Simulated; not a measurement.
# Ga4SiP4: the cost of one run

Computed with an electronic-structure code (DFT PBE+D3(BJ), scalar-relativistic, plane waves, PAW, unless a step's input says otherwise).

3 further runs of the same task are left out: 3 set aside as unsound or not needed.

### 1 The starting structure

It takes space group P3m1 (No. 156, trigonal). The conventional cell has a = 3.881 Å, b = 3.881 Å, c = 28.000 Å, α = 90.00°, β = 90.00°, γ = 120.00°. Ga (site symmetry 3m) is surrounded by 3 P at 2.28 Å. P (site symmetry 3m) is surrounded by 3 Ga at 2.28 Å.

Coordinates:

```cif
data_structure
_symmetry_space_group_name_H-M 'P3m1'
_symmetry_Int_Tables_number 156
_cell_length_a 3.8812
_cell_length_b 3.8812
_cell_length_c 28.0000
_cell_angle_alpha 90.000
_cell_angle_beta 90.000
_cell_angle_gamma 120.000
_cell_volume 365.28
loop_
_atom_site_label
_atom_site_type_symbol
_atom_site_symmetry_multiplicity
_atom_site_Wyckoff_symbol
_atom_site_fract_x
_atom_site_fract_y
_atom_site_fract_z
_atom_site_occupancy
Ga1 Ga 1 b 0.33333 0.66667 0.50709 1
P1 P 1 c 0.66667 0.33333 0.49291 1
```

This sheet was relaxed beforehand with the same method; its gap on the mesh is 1.76 eV.

### 2 Plan of the scan

Atoms count from 1 in the order of the input.

Si is moved over the surface cell at a fixed height above a rigid substrate; the origin of the map has the adsorbate above Ga1; the height is held at 3.00 Å.

- position of Si9 along the first surface vector, from above Ga1: 6 values from 0.000 to 0.833, periodic
- position of Si9 along the second surface vector, from above Ga1: 6 values from 0.000 to 0.833, periodic

Nothing else is relaxed. Points are written as (first, second).

The two vectors of the plane (Å): (3.881, 0.000, 0.000); (-1.941, 3.361, 0.000).

### 3 The run at (0/6, 2/6) of the map's two axes

The cell repeats along c, and a dipole correction in the vacuum removes the field between the copies.

Input file input.yaml:

```yaml
crystal:
  lattice:
    - [7.7624158248, 0.0, 0.0]
    - [-3.8812079124, 6.722449299, 0.0]
    - [0.0, 0.0, 17.3968048773]
  atoms:
    - { symbol: Ga, position: [0.1666666667, 0.3333333333, 0.2527363449] }
    - { symbol: Ga, position: [0.1666666667, 0.8333333333, 0.2527363449] }
    - { symbol: Ga, position: [0.6666666667, 0.3333333333, 0.2527363449] }
    - { symbol: Ga, position: [0.6666666667, 0.8333333333, 0.2527363449] }
    - { symbol: P, position: [0.3333333333, 0.1666666667, 0.2299272785] }
    - { symbol: P, position: [0.3333333333, 0.6666666667, 0.2299272785] }
    - { symbol: P, position: [0.8333333333, 0.1666666667, 0.2299272785] }
    - { symbol: P, position: [0.8333333333, 0.6666666667, 0.2299272785] }
    - { symbol: Si, position: [0.1666666667, 0.5, 0.4251818038], spin: 2.0 }
basis:
  ecutwfc: 420
kpoints:
  mp_grid: { grid: [6, 6, 1] }
hamiltonian:
  xc: pbe
  pseudopotentials: { kind: paw, paw: { folder: soft_1 } }
  dispersion: d3bj
scf:
  occupations: { method: gaussian, width: 0.05 }
output:
  forces: true
  eigenvalues: true
  populations: true
magnetization:
  spin_polarized: true
efield:
  axis: 3
  dipole_correction: true
  ramp_width: 0.04
```

The run is started by

```bash
$ dft run input.yaml --threads 1 --pin off --max-ram 3072MiB --backend cpu --events-out ev --progress --plain --runs-dir out
```

Q: Estimate wall time and peak memory on 1 thread of Intel Xeon 6975P-C (Granite Rapids), shared host.

About 2.4 min, with a peak of 1.7 GiB.
